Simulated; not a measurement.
**GaSiH₆NO₂: two torsions**

Computed with an electronic-structure code. Level: RKS SPW92 (LDA)/def2-SVP.

### Step 1. Where the work starts

SMILES `[NH2][Ga]([OH])[SiH2]O`, 11 atoms, charge 0, spin multiplicity 1.

Atoms are counted from 1 here; the program's logs count them from 0.

Bond lengths: N1–Ga2 1.831 Å, N1–H6 1.021 Å, N1–H7 1.022 Å, Ga2–O3 1.816 Å, Ga2–Si4 2.388 Å, O3–H8 0.974 Å, Si4–O5 1.696 Å, Si4–H9 1.514 Å, Si4–H10 1.513 Å, O5–H11 0.974 Å. Angles: Ga2–N1–H6 126.0°, Ga2–N1–H7 121.5°, H6–N1–H7 111.9°, N1–Ga2–O3 117.6°, N1–Ga2–Si4 123.3°, O3–Ga2–Si4 119.1°, Ga2–O3–H8 113.0°, Ga2–Si4–O5 103.6°, Ga2–Si4–H9 112.1°, Ga2–Si4–H10 112.2°, O5–Si4–H9 111.6°, O5–Si4–H10 111.7°, H9–Si4–H10 105.8°, Si4–O5–H11 114.5°.

As a file:

```
N    -0.05494    1.65027    1.29834
Ga   -0.52732   -0.01417    0.69960
O    -1.75621   -0.93750    1.66579
Si    0.35204   -0.98958   -1.29480
O     1.50974    0.13644   -1.81351
H    -0.34897    2.07704    2.17860
H     0.67252    2.19734    0.83448
H    -2.06804   -0.45123    2.45046
H    -0.71891   -1.20991   -2.34165
H     0.96694   -2.34945   -1.04352
H     1.97314   -0.10924   -2.63379
```

This geometry comes from a loose relaxation at PBE in a small basis, which is not shown.

### Step 3. The grid

- dihedral N1–Ga2–Si4–O5: 18 values from −180 to 160 °, periodic
- dihedral H6–N1–Ga2–Si4: 18 values from −180 to 160 °, periodic

Nothing else is relaxed (all other coordinates rigid). Energies count from the relaxed molecule at the same level. Points are written as (first, second).

(The set-up runs are not shown.)

### Step 4. Point (−140°, −60°)

Contents of input.yaml:

```yaml
crystal:
  periodic: [false, false, false]
  atoms:
    - { symbol: "N", position_ang: [-0.003854, 1.591263, 1.308438] }
    - { symbol: Ga, position_ang: [-0.526643, -0.016812, 0.687356] }
    - { symbol: O, position_ang: [-1.248615, -0.077522, -0.940339] }
    - { symbol: Si, position_ang: [-0.297437, -2.004336, 1.92084] }
    - { symbol: O, position_ang: [0.179045, -3.121609, 0.765601] }
    - { symbol: H, position_ang: [-0.348983, 2.057393, 2.150738] }
    - { symbol: H, position_ang: [0.704289, 2.142907, 0.817146] }
    - { symbol: H, position_ang: [-1.309692, 0.786137, -1.38778] }
    - { symbol: H, position_ang: [-1.59071, -2.410852, 2.595742] }
    - { symbol: H, position_ang: [0.723752, -1.874215, 3.031483] }
    - { symbol: H, position_ang: [0.33029, -4.030973, 1.079759] }
basis:
  gaussian: { orbitals: def2-SVP }
hamiltonian:
  xc: lda
output:
  forces: true
```

The run is started by

```sh
$ dft run input.yaml --threads 1 --pin off --max-ram 2560MiB --backend cpu --events-out ev --progress --plain --runs-dir out
```

**Question.** How long does this run take on 1 thread of Arm Neoverse V1, shared host, and how much memory does it need?

About 3 s, with a peak of 0.15 GiB.
